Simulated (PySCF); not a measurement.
# H₂Se: NMR shieldings, spin-spin couplings, relativistic core levels

Wanted: NMR shieldings, spin-spin couplings, relativistic core levels for H₂Se (`[SeH2]`).

Computed with PySCF 2.14.0 and routines of our own; the level stands in each step. Atoms count from 0.

## (1) The starting structure

3 atoms, charge 0, multiplicity 1; geometry from: GFN2-xTB.

## (2) Relaxing the molecule at PBE0-D3(BJ)/def2-SVP

Job settings and geometry (Å):

```
{"job": {"xc": "PBE0", "basis": "def2-SVP", "d3": "d3bj", "grid": 1, "maxiter": 30, "shake": 0.01, "kind": "geom"}, "charge": 0, "multiplicity": 1}
Se     0.024750     0.643160     0.001820
H     -1.030580    -0.339000    -0.012530
H      1.011840    -0.339100    -0.008470
```

Launch:

```sh
OMP_NUM_THREADS=1 python heavy_run.py task.json out
```

This one command runs all jobs of the session in turn.

Output:

```text
step   0  E = -2402.16402611  max force = 0.037557
step   1  E = -2402.16599560  max force = 0.018887
step   2  E = -2402.16709411  max force = 0.002054
step   3  E = -2402.16710856  max force = 0.000417
step   4  E = -2402.16710906  max force = 0.000022
optimisation converged
```

It took 2.4 s on 1 thread of Arm Neoverse V1, shared host; peak memory 0.25 GiB.

Along the way:

| step | energy from step 0 (eV) | largest force component (eV/Å) |
| --- | --- | --- |
| 0 | 0.0000 | 1.9313 |
| 1 | -0.0536 | 0.9712 |
| 2 | -0.0835 | 0.1056 |
| 3 | -0.0839 | 0.0214 |
| 4 | -0.0839 | 0.0011 |

Close pairs (by a distance rule), those that changed most:

| bond | before (Å) | after (Å) | change (Å) |
| --- | --- | --- | --- |
| Se0–H2 | 1.393 | 1.470 | +0.077 |
| Se0–H1 | 1.442 | 1.469 | +0.028 |

The next job starts from the end point, and lists it.

| at the end point | value |
| --- | --- |
| point group (found at 0.08 Å tolerance) | C2v |
| rotational constants (GHz, main isotopes) | 243.4, 227.2, 117.5 |
| dipole moment (D) | 0.96 |

## (3) NMR shieldings: PBE/pcJ-1 Se:dyall-v2z, spin–orbit

Job settings and geometry (Å):

```
{"job": {"kind": "hnmr", "xc": "PBE", "basis": {"default": "pcJ-1", "Se": "dyall-v2z"}, "rel": "so"}, "charge": 0, "multiplicity": 1}
Se    -0.150585     0.670683    -0.047120
H     -1.228802    -0.327522    -0.066987
H      0.871305    -0.385089    -0.070675
```

Method: PBE/pcJ-1 Se:dyall-v2z GIAO NMR shielding, X2C with spin-orbit coupling, screened-nuclear two-electron part, Gaussian nuclei, gas phase.

Output:

```text
spin-free SCF
coarse grid: 12280 points
cycle   1  E = -2430.7755011711  dE = -1.196e-01  |g| = 2.927e-01  |ddm| = 1.255e+00
cycle   2  E = -2430.7740929890  dE =  1.408e-03  |g| = 1.787e-01  |ddm| = 4.939e-01
cycle   3  E = -2430.7822688910  dE = -8.176e-03  |g| = 1.050e-01  |ddm| = 3.615e-01
cycle   4  E = -2430.7848403962  dE = -2.572e-03  |g| = 3.802e-02  |ddm| = 1.105e-01
cycle   5  E = -2430.7848839523  dE = -4.356e-05  |g| = 2.131e-03  |ddm| = 5.343e-03
cycle   6  E = -2430.7848850944  dE = -1.142e-06  |g| = 8.727e-04  |ddm| = 2.870e-03
final grid: 23824 points
cycle   7  E = -2430.7850456431  dE = -1.134e-07  |g| = 1.468e-03  |ddm| = 1.215e-03
cycle   8  E = -2430.7850456312  dE =  1.190e-08  |g| = 1.281e-03  |ddm| = 1.137e-03
cycle   9  E = -2430.7850457615  dE = -1.303e-07  |g| = 2.313e-04  |ddm| = 6.138e-04
cycle  10  E = -2430.7850457633  dE = -1.779e-09  |g| = 3.910e-05  |ddm| = 3.580e-05
converged SCF energy = -2430.7850457633
two-component SCF
cycle   1  E = -2430.7296181308  dE = -2.431e+03  |FDS-SDF| = 1.947e+01
cycle   2  E = -2430.8495804817  dE = -1.200e-01  |FDS-SDF| = 6.747e-03
cycle   3  E = -2430.8495804861  dE = -4.435e-09  |FDS-SDF| = 2.480e-03
cycle   4  E = -2430.8495805475  dE = -6.138e-08  |FDS-SDF| = 1.743e-03
cycle   5  E = -2430.8495806883  dE = -1.407e-07  |FDS-SDF| = 8.911e-05
cycle   6  E = -2430.8495806895  dE = -1.226e-09  |FDS-SDF| = 3.286e-05
converged, E = -2430.8495806895

Field gradients (au) and densities at the nuclei (bohr^-3)
atom        Vxx        Vyy        Vzz        centre      nuclear mean
  0 Se     1.7733     4.5874    -6.3607      36633.980      36585.590
  1 H     -0.0772    -0.1110     0.1882          0.407          0.407
  2 H     -0.0772    -0.1109     0.1881          0.407          0.407
without picture change
  0 Se                          -6.5609                     58409.189

Core orbital energies (eV)
atom   shell        mean    spread
  0 Se 1s       -12489.298   0.000
  0 Se 2s        -1604.336   0.000
  0 Se 3s         -212.198   0.000
  0 Se 4s          -18.187   0.000
  0 Se 2p1/2     -1438.839   0.000
  0 Se 2p3/2     -1397.525   0.073
  0 Se 3p1/2      -155.688   0.000
  0 Se 3p3/2      -149.839   0.247
  0 Se 3d3/2       -52.535   0.275
  0 Se 3d5/2       -51.662   0.347

Shielding tensors (ppm)
atom      isotropic    diamagn.    paramagn.     s11        s22        s33       span
  0 Se     2313.28     2873.29     -560.01    1950.42    2285.93    2703.50     753.08
  1 H        33.40       28.73        4.67      23.74      33.05      43.41      19.67
  2 H        33.40       28.81        4.59      23.73      33.05      43.41      19.68
```

It took 4.7 s on 1 thread of Arm Neoverse V1, shared host; peak memory 0.43 GiB.

From this job:

| quantity | value |
| --- | --- |
| energy from spin-orbit coupling | -0.0645 Eh |

Orbitals, density, ELF and potential are computed afterwards from the orbital file.

Frontier orbitals at PBE/dyall-v2z+pcJ-1, with the share of their density that lies nearest to each atom:

| orbital | energy (eV) | lies on |
| --- | --- | --- |
| HOMO | -5.68 | Se0 81 %; H1, H2 about 10 % each |
| LUMO | -0.60 | Se0 49 %; H1, H2 about 25 % each |

ELF in a plane through or near 3 of the atoms.

Ten even steps from ' ' (0.00) to '@' (1.00):
```
                                                        
                                                        
                    ..::--------::..                    
                  ..--==++****++==--..                  
                ..::++**##%%%%##**++::..                
                ..==**##**++++**##**==..                
                ::==++++::--::::++**==::                
                ::====::--++++--::====::..              
            ::==**##++----####----++##**==::            
          ::**%%@@@@%%##::--::::**%%@@@@%%**::          
          ++@@@@@@@@@@@@##----##@@@@@@@@@@@@++          
        ..**@@@@@@@@@@@@%%==++%%@@@@@@@@@@@@**          
          --@@@@@@@@@@@@**::::##@@@@@@@@@@@@==          
          ..**@@@@@@@@%%==....==%%@@@@@@@@**..          
            ..++##%%**++..    ..++**####++..            
                                                        
                                                        
                                                        
                                                        
                                                        
```
The map spans 7.3 Å across and 6.6 Å up, centred on the molecule. Atoms in the plane (x, y in Å): Se0 (0.0, 0.7), H1 (1.1, -0.3), H2 (-1.1, -0.3).

On the surface of density 0.002 e/bohr³ the electrostatic potential runs from -0.82 V near Se0 to 1.10 V near H1.

## (4) Spin-spin couplings: PBE/pcJ-1 Se:dyall-v2z, spin–orbit

Job settings and geometry (Å):

```
{"job": {"kind": "hj", "xc": "PBE", "basis": {"default": "pcJ-1", "Se": "dyall-v2z"}, "rel": "so", "atoms": [0]}, "charge": 0, "multiplicity": 1}
Se    -0.150585     0.670683    -0.047120
H     -1.228802    -0.327522    -0.066987
H      0.871305    -0.385089    -0.070675
```

Level: PBE/pcJ-1 Se:dyall-v2z indirect spin-spin coupling, X2C with spin-orbit coupling, screened-nuclear two-electron part, Gaussian nuclei, gas phase.

Output:

```text
spin-free SCF
coarse grid: 12280 points
cycle   1  E = -2430.7755011711  dE = -1.196e-01  |g| = 2.927e-01  |ddm| = 1.255e+00
cycle   2  E = -2430.7740929890  dE =  1.408e-03  |g| = 1.787e-01  |ddm| = 4.939e-01
cycle   3  E = -2430.7822688910  dE = -8.176e-03  |g| = 1.050e-01  |ddm| = 3.615e-01
cycle   4  E = -2430.7848403962  dE = -2.572e-03  |g| = 3.802e-02  |ddm| = 1.105e-01
cycle   5  E = -2430.7848839523  dE = -4.356e-05  |g| = 2.131e-03  |ddm| = 5.343e-03
cycle   6  E = -2430.7848850944  dE = -1.142e-06  |g| = 8.727e-04  |ddm| = 2.870e-03
final grid: 23824 points
cycle   7  E = -2430.7850456431  dE = -1.134e-07  |g| = 1.468e-03  |ddm| = 1.215e-03
cycle   8  E = -2430.7850456312  dE =  1.190e-08  |g| = 1.281e-03  |ddm| = 1.137e-03
cycle   9  E = -2430.7850457615  dE = -1.303e-07  |g| = 2.313e-04  |ddm| = 6.138e-04
cycle  10  E = -2430.7850457633  dE = -1.779e-09  |g| = 3.910e-05  |ddm| = 3.580e-05
converged SCF energy = -2430.7850457633
two-component SCF
cycle   1  E = -2430.7296181308  dE = -2.431e+03  |FDS-SDF| = 1.947e+01
cycle   2  E = -2430.8495804817  dE = -1.200e-01  |FDS-SDF| = 6.747e-03
cycle   3  E = -2430.8495804861  dE = -4.435e-09  |FDS-SDF| = 2.480e-03
cycle   4  E = -2430.8495805475  dE = -6.138e-08  |FDS-SDF| = 1.743e-03
cycle   5  E = -2430.8495806883  dE = -1.407e-07  |FDS-SDF| = 8.911e-05
cycle   6  E = -2430.8495806895  dE = -1.226e-09  |FDS-SDF| = 3.286e-05
converged, E = -2430.8495806895

Indirect spin-spin couplings
  i        j     bonds      J/Hz   K/1e19 T2/J   anisotropy/Hz
  0  77Se   1   1H    1      -47.45      -20.62       277.5
  0  77Se   2   1H    1      -47.47      -20.63       277.5
```

It took 3.3 s on 1 thread of Arm Neoverse V1, shared host; peak memory 0.43 GiB.

In short:

| quantity | value |
| --- | --- |
| energy from spin-orbit coupling | -0.0645 Eh |

## (5) Relativistic core levels: PBE/pcJ-1 Se:dyall-v2z, spin–orbit

Job settings and geometry (Å):

```
{"job": {"kind": "hxps", "xc": "PBE", "basis": {"default": "pcJ-1", "Se": "dyall-v2z"}, "rel": "so", "holes": [[0, "3d"]]}, "charge": 0, "multiplicity": 1}
Se    -0.150585     0.670683    -0.047120
H     -1.228802    -0.327522    -0.066987
H      0.871305    -0.385089    -0.070675
```

Level: PBE/pcJ-1 Se:dyall-v2z core ionisation, delta-SCF with one localised hole, X2C with spin-orbit coupling, screened-nuclear two-electron part, Gaussian nuclei, gas phase.

Output:

```text
spin-free SCF
coarse grid: 12280 points
cycle   1  E = -2430.7755011711  dE = -1.196e-01  |g| = 2.927e-01  |ddm| = 1.255e+00
cycle   2  E = -2430.7740929890  dE =  1.408e-03  |g| = 1.787e-01  |ddm| = 4.939e-01
cycle   3  E = -2430.7822688910  dE = -8.176e-03  |g| = 1.050e-01  |ddm| = 3.615e-01
cycle   4  E = -2430.7848403962  dE = -2.572e-03  |g| = 3.802e-02  |ddm| = 1.105e-01
cycle   5  E = -2430.7848839523  dE = -4.356e-05  |g| = 2.131e-03  |ddm| = 5.343e-03
cycle   6  E = -2430.7848850944  dE = -1.142e-06  |g| = 8.727e-04  |ddm| = 2.870e-03
final grid: 23824 points
cycle   7  E = -2430.7850456431  dE = -1.134e-07  |g| = 1.468e-03  |ddm| = 1.215e-03
cycle   8  E = -2430.7850456312  dE =  1.190e-08  |g| = 1.281e-03  |ddm| = 1.137e-03
cycle   9  E = -2430.7850457615  dE = -1.303e-07  |g| = 2.313e-04  |ddm| = 6.138e-04
cycle  10  E = -2430.7850457633  dE = -1.779e-09  |g| = 3.910e-05  |ddm| = 3.580e-05
converged SCF energy = -2430.7850457633
two-component SCF
cycle   1  E = -2430.7296181308  dE = -2.431e+03  |FDS-SDF| = 1.947e+01
cycle   2  E = -2430.8495804817  dE = -1.200e-01  |FDS-SDF| = 6.747e-03
cycle   3  E = -2430.8495804861  dE = -4.435e-09  |FDS-SDF| = 2.480e-03
cycle   4  E = -2430.8495805475  dE = -6.138e-08  |FDS-SDF| = 1.743e-03
cycle   5  E = -2430.8495806883  dE = -1.407e-07  |FDS-SDF| = 8.911e-05
cycle   6  E = -2430.8495806895  dE = -1.226e-09  |FDS-SDF| = 3.286e-05
converged, E = -2430.8495806895

Field gradients (au) and densities at the nuclei (bohr^-3)
atom        Vxx        Vyy        Vzz        centre      nuclear mean
  0 Se     1.7733     4.5874    -6.3607      36633.980      36585.590
  1 H     -0.0772    -0.1110     0.1882          0.407          0.407
  2 H     -0.0772    -0.1109     0.1881          0.407          0.407
without picture change
  0 Se                          -6.5609                     58409.189

Core orbital energies (eV)
atom   shell        mean    spread
  0 Se 1s       -12489.298   0.000
  0 Se 2s        -1604.336   0.000
  0 Se 3s         -212.198   0.000
  0 Se 4s          -18.187   0.000
  0 Se 2p1/2     -1438.839   0.000
  0 Se 2p3/2     -1397.525   0.073
  0 Se 3p1/2      -155.688   0.000
  0 Se 3p3/2      -149.839   0.247
  0 Se 3d3/2       -52.535   0.275
  0 Se 3d5/2       -51.662   0.347

hole in 3d5/2 of atom 0
cycle   1  E = -2428.2319998690  dE = -2.428e+03  |FDS-SDF| = 2.068e+00
cycle   2  E = -2428.1172344080  dE =  1.148e-01  |FDS-SDF| = 2.688e+00
cycle   3  E = -2428.5514799102  dE = -4.342e-01  |FDS-SDF| = 1.467e-01
cycle   4  E = -2428.5533453696  dE = -1.865e-03  |FDS-SDF| = 6.223e-02
cycle   5  E = -2428.5544231322  dE = -1.078e-03  |FDS-SDF| = 1.025e-02
cycle   6  E = -2428.5544503819  dE = -2.725e-05  |FDS-SDF| = 2.675e-03
cycle   7  E = -2428.5544525002  dE = -2.118e-06  |FDS-SDF| = 1.467e-04
cycle   8  E = -2428.5544525093  dE = -9.125e-09  |FDS-SDF| = 2.666e-05
converged, E = -2428.5544525093

Core binding energies (eV)
atom   line    delta-SCF   -orbital   splitting
  0 Se 3d5/2      62.264      51.66     0.873
```

It took 2.8 s on 1 thread of Arm Neoverse V1, shared host; peak memory 0.43 GiB.

Key values:

| quantity | value |
| --- | --- |
| energy from spin-orbit coupling | -0.0645 Eh |

## (6) NMR shieldings: PBE/pcJ-1 Se:dyall-v2z, non-relativistic

Job settings and geometry (Å):

```
{"job": {"kind": "hnmr", "xc": "PBE", "basis": {"default": "pcJ-1", "Se": "dyall-v2z"}, "rel": "nr"}, "charge": 0, "multiplicity": 1}
Se    -0.150585     0.670683    -0.047120
H     -1.228802    -0.327522    -0.066987
H      0.871305    -0.385089    -0.070675
```

Level: PBE/pcJ-1 Se:dyall-v2z GIAO NMR shielding, non-relativistic, Gaussian nuclei, gas phase.

Output:

```text
non-relativistic SCF
coarse grid: 12280 points
cycle   1  E = -2402.3633911346  dE = -1.817e+01  |g| = 2.382e+00  |ddm| = 1.356e+00
cycle   2  E = -2402.3662450939  dE = -2.854e-03  |g| = 1.079e+00  |ddm| = 3.334e-01
cycle   3  E = -2402.3890262981  dE = -2.278e-02  |g| = 5.561e-01  |ddm| = 2.389e-01
cycle   4  E = -2402.3994319518  dE = -1.041e-02  |g| = 5.386e-02  |ddm| = 1.399e-01
cycle   5  E = -2402.3997829889  dE = -3.510e-04  |g| = 1.500e-02  |ddm| = 6.715e-02
cycle   6  E = -2402.3998555330  dE = -7.254e-05  |g| = 2.172e-03  |ddm| = 2.032e-02
cycle   7  E = -2402.3998569232  dE = -1.390e-06  |g| = 1.007e-04  |ddm| = 2.190e-03
final grid: 23824 points
cycle   8  E = -2402.3998401701  dE = -2.020e-09  |g| = 8.162e-05  |ddm| = 2.044e-04
converged SCF energy = -2402.3998401701
check of the scalar solution
cycle   1  E = -2402.3998401701  dE = -2.402e+03  |FDS-SDF| = 8.162e-05
cycle   2  E = -2402.3998401700  dE =  4.502e-11  |FDS-SDF| = 7.378e-05
converged, E = -2402.3998401700

Field gradients (au) and densities at the nuclei (bohr^-3)
atom        Vxx        Vyy        Vzz        centre      nuclear mean
  0 Se     1.5716     4.4113    -5.9829      26791.738      26771.354
  1 H     -0.0791    -0.1129     0.1919          0.408          0.408
  2 H     -0.0790    -0.1128     0.1919          0.408          0.408

Core orbital energies (eV)
atom   shell        mean    spread
  0 Se 1s       -12299.807   0.000
  0 Se 2s        -1560.609   0.000
  0 Se 3s         -205.039   0.000
  0 Se 4s          -17.764   0.000
  0 Se 2p        -1401.235   0.121
  0 Se 3p         -150.252   0.398
  0 Se 3d          -53.350   0.381

Shielding tensors (ppm)
atom      isotropic    diamagn.    paramagn.     s11        s22        s33       span
  0 Se     2052.13     2998.60     -946.47    1741.56    1954.62    2460.22     718.66
  1 H        30.30       28.84        1.46      21.67      25.13      44.10      22.42
  2 H        30.30       28.92        1.38      21.67      25.13      44.10      22.42
```

Wall time 1.2 s (1 thread of Arm Neoverse V1, shared host); peak memory 0.43 GiB.

## (7) Spin-spin couplings: PBE/pcJ-1 Se:dyall-v2z, non-relativistic

Job settings and geometry (Å):

```
{"job": {"kind": "hj", "xc": "PBE", "basis": {"default": "pcJ-1", "Se": "dyall-v2z"}, "rel": "nr", "atoms": [0]}, "charge": 0, "multiplicity": 1}
Se    -0.150585     0.670683    -0.047120
H     -1.228802    -0.327522    -0.066987
H      0.871305    -0.385089    -0.070675
```

With the program's defaults for keys left out, this is: PBE/pcJ-1 Se:dyall-v2z indirect spin-spin coupling, non-relativistic, Gaussian nuclei, gas phase.

Output:

```text
non-relativistic SCF
coarse grid: 12280 points
cycle   1  E = -2402.3633911346  dE = -1.817e+01  |g| = 2.382e+00  |ddm| = 1.356e+00
cycle   2  E = -2402.3662450939  dE = -2.854e-03  |g| = 1.079e+00  |ddm| = 3.334e-01
cycle   3  E = -2402.3890262981  dE = -2.278e-02  |g| = 5.561e-01  |ddm| = 2.389e-01
cycle   4  E = -2402.3994319518  dE = -1.041e-02  |g| = 5.386e-02  |ddm| = 1.399e-01
cycle   5  E = -2402.3997829889  dE = -3.510e-04  |g| = 1.500e-02  |ddm| = 6.715e-02
cycle   6  E = -2402.3998555330  dE = -7.254e-05  |g| = 2.172e-03  |ddm| = 2.032e-02
cycle   7  E = -2402.3998569232  dE = -1.390e-06  |g| = 1.007e-04  |ddm| = 2.190e-03
final grid: 23824 points
cycle   8  E = -2402.3998401701  dE = -2.020e-09  |g| = 8.162e-05  |ddm| = 2.044e-04
converged SCF energy = -2402.3998401701
two-component SCF
cycle   1  E = -2402.3998401701  dE = -2.402e+03  |FDS-SDF| = 8.162e-05
cycle   2  E = -2402.3998401701  dE =  3.865e-11  |FDS-SDF| = 7.378e-05
converged, E = -2402.3998401701

Indirect spin-spin couplings
  i        j     bonds      J/Hz   K/1e19 T2/J   anisotropy/Hz
  0  77Se   1   1H    1      -13.44       -5.84       251.2
  0  77Se   2   1H    1      -13.46       -5.85       251.2
```

Wall time 1.6 s (1 thread of Arm Neoverse V1, shared host); peak memory 0.43 GiB.

## (8) NMR shieldings: PBE/pcJ-1 Se:dyall-v2z, spin-free

Job settings and geometry (Å):

```
{"job": {"kind": "hnmr", "xc": "PBE", "basis": {"default": "pcJ-1", "Se": "dyall-v2z"}, "rel": "sf"}, "charge": 0, "multiplicity": 1}
Se    -0.150585     0.670683    -0.047120
H     -1.228802    -0.327522    -0.066987
H      0.871305    -0.385089    -0.070675
```

Method: PBE/pcJ-1 Se:dyall-v2z GIAO NMR shielding, spin-free X2C, Gaussian nuclei, gas phase.

Output:

```text
spin-free SCF
coarse grid: 12280 points
cycle   1  E = -2430.7755011711  dE = -1.196e-01  |g| = 2.927e-01  |ddm| = 1.255e+00
cycle   2  E = -2430.7740929890  dE =  1.408e-03  |g| = 1.787e-01  |ddm| = 4.939e-01
cycle   3  E = -2430.7822688910  dE = -8.176e-03  |g| = 1.050e-01  |ddm| = 3.615e-01
cycle   4  E = -2430.7848403962  dE = -2.572e-03  |g| = 3.802e-02  |ddm| = 1.105e-01
cycle   5  E = -2430.7848839523  dE = -4.356e-05  |g| = 2.131e-03  |ddm| = 5.343e-03
cycle   6  E = -2430.7848850944  dE = -1.142e-06  |g| = 8.727e-04  |ddm| = 2.870e-03
final grid: 23824 points
cycle   7  E = -2430.7850456431  dE = -1.134e-07  |g| = 1.468e-03  |ddm| = 1.215e-03
cycle   8  E = -2430.7850456312  dE =  1.190e-08  |g| = 1.281e-03  |ddm| = 1.137e-03
cycle   9  E = -2430.7850457615  dE = -1.303e-07  |g| = 2.313e-04  |ddm| = 6.138e-04
cycle  10  E = -2430.7850457633  dE = -1.779e-09  |g| = 3.910e-05  |ddm| = 3.580e-05
converged SCF energy = -2430.7850457633
check of the scalar solution
cycle   1  E = -2430.7850457633  dE = -2.431e+03  |FDS-SDF| = 3.910e-05
cycle   2  E = -2430.7850457633  dE = -9.550e-12  |FDS-SDF| = 3.742e-05
converged, E = -2430.7850457633

Field gradients (au) and densities at the nuclei (bohr^-3)
atom        Vxx        Vyy        Vzz        centre      nuclear mean
  0 Se     1.7728     4.5900    -6.3628      36631.212      36582.821
  1 H     -0.0772    -0.1110     0.1882          0.407          0.407
  2 H     -0.0772    -0.1110     0.1882          0.407          0.407
without picture change
  0 Se                          -6.5628                     58409.623

Core orbital energies (eV)
atom   shell        mean    spread
  0 Se 1s       -12489.451   0.000
  0 Se 2s        -1604.366   0.000
  0 Se 3s         -212.205   0.000
  0 Se 4s          -18.189   0.000
  0 Se 2p        -1411.083   0.121
  0 Se 3p         -151.758   0.401
  0 Se 3d          -52.015   0.391

Shielding tensors (ppm)
atom      isotropic    diamagn.    paramagn.     s11        s22        s33       span
  0 Se     2044.04     3011.18     -967.13    1738.14    1953.59    2440.41     702.28
  1 H        30.27       28.70        1.57      21.67      25.29      43.86      22.19
  2 H        30.27       28.77        1.50      21.67      25.29      43.86      22.19
```

It took 1.6 s on 1 thread of Arm Neoverse V1, shared host; peak memory 0.43 GiB.

## (9) Spin-spin couplings: PBE/pcJ-1 Se:dyall-v2z, spin-free

Job settings and geometry (Å):

```
{"job": {"kind": "hj", "xc": "PBE", "basis": {"default": "pcJ-1", "Se": "dyall-v2z"}, "rel": "sf", "atoms": [0]}, "charge": 0, "multiplicity": 1}
Se    -0.150585     0.670683    -0.047120
H     -1.228802    -0.327522    -0.066987
H      0.871305    -0.385089    -0.070675
```

Level: PBE/pcJ-1 Se:dyall-v2z indirect spin-spin coupling, X2C without spin-orbit coupling, Gaussian nuclei, gas phase.

Output:

```text
spin-free SCF
coarse grid: 12280 points
cycle   1  E = -2430.7755011711  dE = -1.196e-01  |g| = 2.927e-01  |ddm| = 1.255e+00
cycle   2  E = -2430.7740929890  dE =  1.408e-03  |g| = 1.787e-01  |ddm| = 4.939e-01
cycle   3  E = -2430.7822688910  dE = -8.176e-03  |g| = 1.050e-01  |ddm| = 3.615e-01
cycle   4  E = -2430.7848403962  dE = -2.572e-03  |g| = 3.802e-02  |ddm| = 1.105e-01
cycle   5  E = -2430.7848839523  dE = -4.356e-05  |g| = 2.131e-03  |ddm| = 5.343e-03
cycle   6  E = -2430.7848850944  dE = -1.142e-06  |g| = 8.727e-04  |ddm| = 2.870e-03
final grid: 23824 points
cycle   7  E = -2430.7850456431  dE = -1.134e-07  |g| = 1.468e-03  |ddm| = 1.215e-03
cycle   8  E = -2430.7850456312  dE =  1.190e-08  |g| = 1.281e-03  |ddm| = 1.137e-03
cycle   9  E = -2430.7850457615  dE = -1.303e-07  |g| = 2.313e-04  |ddm| = 6.138e-04
cycle  10  E = -2430.7850457633  dE = -1.779e-09  |g| = 3.910e-05  |ddm| = 3.580e-05
converged SCF energy = -2430.7850457633
two-component SCF
cycle   1  E = -2430.7850457631  dE = -2.431e+03  |FDS-SDF| = 3.910e-05
cycle   2  E = -2430.7850457631  dE = -1.410e-11  |FDS-SDF| = 3.742e-05
converged, E = -2430.7850457631

Indirect spin-spin couplings
  i        j     bonds      J/Hz   K/1e19 T2/J   anisotropy/Hz
  0  77Se   1   1H    1      -51.11      -22.21       272.5
  0  77Se   2   1H    1      -51.14      -22.22       272.6
```

Run time: 2.9 s. Hardware: 1 thread of Arm Neoverse V1, shared host; peak memory 0.43 GiB.

(Continued in part 2 of 2.)
